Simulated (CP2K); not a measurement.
# C2H5NOSn (SMILES [CH3][SnH2][N]=C=O), run twice

Aim: the energy of C2H5NOSn at GFN2-xTB.

The results are computed with CP2K 2026.2.

## (1) Starting point

C2H5NOSn: 10 atoms, total charge 0, spin state singlet. As SMILES, `[CH3][SnH2][N]=C=O`. The shape comes from GFN2-xTB, which is rough for such elements, and wasn't checked as a minimum. This is one conformer, not always the lowest.

Bond lengths: C1–Sn2 2.153 Å, Sn2–N3 1.980 Å, N3–C4 1.185 Å, C4–O5 1.157 Å, C1–H6 1.086 Å, C1–H7 1.085 Å, C1–H8 1.084 Å, Sn2–H9 1.672 Å, Sn2–H10 1.671 Å. Some angles: C1–Sn2–N3 106.4°, Sn2–N3–C4 166.2°, N3–C4–O5 178.0°, C1–Sn2–H9 117.0°, C1–Sn2–H10 117.0°, N3–Sn2–H9 101.8°, N3–Sn2–H10 102.0°, Sn2–C1–H6 109.4°, Sn2–C1–H7 109.4°, Sn2–C1–H8 110.8°.

## (2) Try one

Input file molecule.pdb:

```
HETATM    1 C    MOL A   1      -1.658  -0.097   0.456  1.00  0.00           C
HETATM    2 Sn   MOL A   1       0.004  -0.642  -0.799  1.00  0.00          SN
HETATM    3 N    MOL A   1       1.575   0.347  -0.109  1.00  0.00           N
HETATM    4 C    MOL A   1       2.325   1.044   0.488  1.00  0.00           C
HETATM    5 O    MOL A   1       3.087   1.712   1.047  1.00  0.00           O
HETATM    6 H    MOL A   1      -1.794   0.980   0.426  1.00  0.00           H
HETATM    7 H    MOL A   1      -1.452  -0.399   1.478  1.00  0.00           H
HETATM    8 H    MOL A   1      -2.569  -0.579   0.120  1.00  0.00           H
HETATM    9 H    MOL A   1       0.532  -2.226  -0.715  1.00  0.00           H
HETATM   10 H    MOL A   1      -0.050  -0.139  -2.392  1.00  0.00           H
END
```

Input file calc.inp:

```
&FORCE_EVAL
 METHOD QS
 &DFT
  CHARGE 0
  MULTIPLICITY 1
  &QS
   METHOD XTB
   EPS_DEFAULT 1.0E-10
   &XTB
    GFN_TYPE TBLITE
    &TBLITE
     METHOD GFN2
    &END
    CHECK_ATOMIC_CHARGES F
   &END
  &END
  &POISSON
   PERIODIC NONE
   POISSON_SOLVER ANALYTIC
  &END
  &SCF
   SCF_GUESS ATOMIC
   EPS_SCF 1.0E-06
   MAX_SCF 150
   ADDED_MOS 2
   &DIAGONALIZATION
    ALGORITHM STANDARD
   &END
   &MIXING
    METHOD DIRECT_P_MIXING
    ALPHA 0.4
   &END
  &PRINT
   &MOMENTS
    PERIODIC F
    REFERENCE COM
    MAX_MOMENT 1
   &END
   &MO ON
    ENERGIES T
    OCCUPATION_NUMBERS T
    NDIGITS 6
    &EACH
     QS_SCF 0
    &END
    ADD_LAST NUMERIC
   &END
   &HIRSHFELD OFF
   &END
  &END
 &END
 &SUBSYS
  &CELL
   ABC [angstrom] 13.7 11.9 11.9
   PERIODIC NONE
  &END
  &TOPOLOGY
   COORD_FILE_NAME molecule.pdb
   COORD_FILE_FORMAT PDB
   CONN_FILE_FORMAT OFF
   &CENTER_COORDINATES
   &END
  &END
 &END
&END

&GLOBAL
 PROJECT calc
 RUN_TYPE ENERGY
 PRINT_LEVEL MEDIUM
&END
```

Started as:

```bash
$ OMP_NUM_THREADS=1 cp2k.psmp -i calc.inp > calc.out 2>&1
```

What it wrote:

```text
Possible matches for unknown subsection

 MOMENTS

   subsection MOMENTS in section %__ROOT__%FORCE_EVAL%DFT%ENERGY_CORRECTION%PRINT score:  110
   subsection MOMENTS in section %__ROOT__%FORCE_EVAL%DFT%REAL_TIME_PROPAGATION%PRINT score:  110
   subsection MOMENTS in section %__ROOT__%FORCE_EVAL%DFT%PRINT score:  110
   subsection MOMENTS_FT in section %__ROOT__%FORCE_EVAL%DFT%REAL_TIME_PROPAGATION%PRINT score:  107
   enum SILENT in section %__ROOT__%GLOBAL%PRINT for keyword _SECTION_PARAMETERS_ score:  106

 *******************************************************************************
 *   ___                                                                       *
 *  /   \                                                                      *
 * [ABORT]                                                                     *
 *  \___/               unknown subsection MOMENTS of section PRINT            *
 *    |                                                                        *
 *  O/|                                                                        *
 * /| |                                                                        *
 * / \                                               input/input_parsing.F:192 *
 *******************************************************************************

 ===== Routine Calling Stack =====

            6 section_vals_parse
            5 section_vals_parse
            4 section_vals_parse
            3 section_vals_parse
            2 section_vals_parse
            1 read_input

Program received signal SIGABRT: Process abort signal.

Backtrace for this error:
#0  0x4dcc0d69f957 in ???
#1  0x4dcc2df54cac in __pthread_kill_implementation
#2  0x4dcc2defbfb7 in raise
#3  0x4dcc2dee5d37 in abort
#4  0x4dcc0dd72d83 in ???
#5  0x4dcc0dd74297 in ???
#6  0x4dcc0dee3e77 in ???
#7  0x4dcc0dee38f7 in ???
#8  0x4dcc0dee38f7 in ???
#9  0x4dcc0dee38f7 in ???
#10  0x4dcc0dee38f7 in ???
#11  0x4dcc0d7b9807 in ???
#12  0x4dcc0e024e8b in ???
#13  0x4dcc0e029d0b in ???
#14  0x4dcc0d740db3 in ???
#15  0x4dcc0d73ef13 in ???
#16  0x4dcc2dee6573 in __libc_start_call_main
#17  0x4dcc2dee6657 in __libc_start_main_impl
#18  0x4dcc0d73f06f in ???
#19  0xffffffffffffffff in ???
```

Wall time 0.48 s (1 thread of Arm Neoverse N1, shared host); peak memory 0.13 GiB.

## (3) What went wrong

The program refused the input.

The telling line is `\___/               unknown subsection MOMENTS of section PRINT`. Cause: a section of the input isn't closed.

## (4) Second attempt

molecule.pdb is that of step 2.

Input file molecule.inp:

```
&GLOBAL
 PROJECT molecule
 RUN_TYPE ENERGY
 PRINT_LEVEL MEDIUM
&END GLOBAL
&FORCE_EVAL
 METHOD Quickstep
 &DFT
  &QS
   METHOD XTB
   EPS_DEFAULT 1.0E-10
   &XTB
    GFN_TYPE TBLITE
    &TBLITE
     METHOD GFN2
    &END TBLITE
    CHECK_ATOMIC_CHARGES F
   &END XTB
  &END QS
  # no periodic images
  &POISSON
   PERIODIC NONE
   POISSON_SOLVER ANALYTIC
  &END POISSON
  &SCF
   SCF_GUESS ATOMIC
   EPS_SCF 1.0E-06
   MAX_SCF 150
   ADDED_MOS 2
   &DIAGONALIZATION
    ALGORITHM STANDARD
   &END DIAGONALIZATION
   &MIXING
    METHOD DIRECT_P_MIXING
    ALPHA 0.4
   &END MIXING
  &END SCF
  &PRINT
   &MOMENTS
    PERIODIC F
    REFERENCE COM
    MAX_MOMENT 1
   &END MOMENTS
   &MO ON
    ENERGIES T
    OCCUPATION_NUMBERS T
    NDIGITS 6
    &EACH
     QS_SCF 0
    &END EACH
    ADD_LAST NUMERIC
   &END MO
   &HIRSHFELD OFF
   &END HIRSHFELD
  &END PRINT
 &END DFT
 # structure
 &SUBSYS
  &CELL
   ABC 13.7 11.9 11.9
   PERIODIC NONE
  &END CELL
  &TOPOLOGY
   COORD_FILE_NAME molecule.pdb
   COORD_FILE_FORMAT PDB
   CONN_FILE_FORMAT OFF
   &CENTER_COORDINATES
   &END CENTER_COORDINATES
  &END TOPOLOGY
 &END SUBSYS
&END FORCE_EVAL
```

Started as:

```bash
$ OMP_NUM_THREADS=1 cp2k.psmp -i molecule.inp > molecule.out 2>&1
```

What it wrote:

```text
CP2K| version string:                                       CP2K version 2026.2
[...]
 GLOBAL| Method name                                                        CP2K
[...]
 GLOBAL| Run type                                                         ENERGY
[...]
                             - Atoms:                                         10
[...]
                             - Spherical basis functions:                     30
[...]
 Number of electrons:                                                         28
[...]
  *** SCF run converged in    19 steps ***
[...]
  Fermi energy:                                                -0.25181103156545
[...]
 TB_DIPOLE| Moment [Debye]         -3.76665504      -2.12622884      -1.33190637
 TB_DIPOLE| Derivative [a.u.]       0.00000000       0.00000000       0.00000000
[...]
 ENERGY| Total FORCE_EVAL ( QS ) energy [hartree]            -15.907901285370610
[...]
```

Wall time 0.49 s (1 thread of Arm Neoverse N1, shared host); peak memory 0.14 GiB.

## (5) Results

Level: GFN2-xTB.

| quantity | value |
| --- | --- |
| total energy | -15.90790 Eh |
| dipole moment (from atomic charges alone) | 4.53 D |
| HOMO energy | -11.46 eV |
| LUMO energy | -5.96 eV |
| HOMO–LUMO gap | 5.50 eV |

Mulliken charges run from -0.30 on O5 to +0.32 on C4.
